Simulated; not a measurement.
# VBr3 (R-3): equation of state

An exercise on one series of results from a longer session: the logs are not shown, and one member is left open.

Computed with an electronic-structure code (DFT PBE, scalar-relativistic, plane waves, PAW, unless a step's input says otherwise).

The runs add the D3(BJ) dispersion term to the functional named. Spin polarisation is switched off on purpose; where the compound carries moments, volume, stiffness and gap are then not the real material's.

## The structure to begin with

Symmetry: R-3, No. 148, trigonal system. Conventional cell: a = 6.049 Å, b = 6.049 Å, c = 18.435 Å, α = 90.00°, β = 90.00°, γ = 120.00°. V (site symmetry 3) is surrounded by 6 Br at 2.50 Å. Br (site symmetry 1) is surrounded by 2 V at 2.50 Å.

As a file:

```cif
data_structure
_symmetry_space_group_name_H-M 'R-3:H'
_symmetry_Int_Tables_number 148
_cell_length_a 6.0486
_cell_length_b 6.0486
_cell_length_c 18.4353
_cell_angle_alpha 90.000
_cell_angle_beta 90.000
_cell_angle_gamma 120.000
_cell_volume 584.11
loop_
_atom_site_label
_atom_site_type_symbol
_atom_site_symmetry_multiplicity
_atom_site_Wyckoff_symbol
_atom_site_fract_x
_atom_site_fract_y
_atom_site_fract_z
_atom_site_occupancy
V1 V 6 c 0.66667 0.33333 0.16666 1
Br1 Br 18 f 0.33314 0.00058 0.24723 1
```

An earlier run at PBE left this cell at 24.338 Å³/atom and -0.01 GPa (6×6×6 mesh).

Volume factors to run: 0.980, 1.020, 0.960, 1.040.

Set-up of the first run:

input.yaml

```yaml
crystal:
  lattice:
    - [3.0040085411, 1.7343651398, 6.1038501415]
    - [-3.0040085411, 1.7343651398, 6.1038501415]
    - [0.0, -3.4687302797, 6.1038501415]
  atoms:
    - { symbol: V, position: [0.1666687282, 0.1666687282, 0.1666687282] }
    - { symbol: V, position: [0.8333312718, 0.8333312718, 0.8333312718] }
    - { symbol: Br, position: [0.7533481702, 0.0853310559, 0.4196367597] }
    - { symbol: Br, position: [0.4196367597, 0.7533481702, 0.0853310559] }
    - { symbol: Br, position: [0.0853310559, 0.4196367597, 0.7533481702] }
    - { symbol: Br, position: [0.5803632403, 0.2466518298, 0.9146689441] }
    - { symbol: Br, position: [0.9146689441, 0.5803632403, 0.2466518298] }
    - { symbol: Br, position: [0.2466518298, 0.9146689441, 0.5803632403] }
basis:
  ecutwfc: 420
  ecutrho_ratio: 4
kpoints:
  mp_grid: { grid: [6, 6, 6] }
hamiltonian:
  xc: pbe
  dispersion: d3bj
scf:
  occupations: { method: gaussian, width: 0.05 }
output:
  forces: true
  stress: true
  eigenvalues: true
relax:
  f_tol: 0.01
  max_steps: 40
  cell: { stress_tol: 0.1, fix: [volume] }
```

On the command line:

```sh
> dft run input.yaml --threads 2 --pin off --max-ram 5120MiB --backend cpu --events-out ev --progress --plain --runs-dir out
```

Among the steps run: Volume × 0.980; At 1.020 of the relaxed volume; Scaling the volume by 0.960; Volume × 1.040.

One of the session's tables, all rows but one given; the rest of the session is left out.

It belongs to the step «The fit». 

```
volume (Å³/atom)  energy (meV/atom)  pressure (GPa)
          23.364               2.98            1.06
          23.851                  ?               ?
          24.338               0.00           -0.01
          24.825               0.60           -0.39
          25.311               2.24           -0.70
```

Q: Estimate the row for volume (Å³/atom) = 23.851 from the others.

Worked estimate for «energy (meV/atom)». A straight line through the neighbours (23.364, 2.98) and (24.338, 0.00) gives 2.98 + (0.00 − 2.98) × (23.851 − 23.364) / (24.338 − 23.364) = 1.49; a parabola fitted to 3 rows on both sides gives 0.79.

As computed: energy (meV/atom): 0.70; pressure (GPa): 0.48. In «energy (meV/atom)» the line misses by +0.79 and the parabola by +0.09.

Time and hardware: 5 of the runs behind this (inputs of 8 atoms) took 51 to 97 s of wall time each (median 65 s), on 2 threads of Intel Xeon at 2.7 GHz. The hosts were shared with other jobs. The program was a development build.
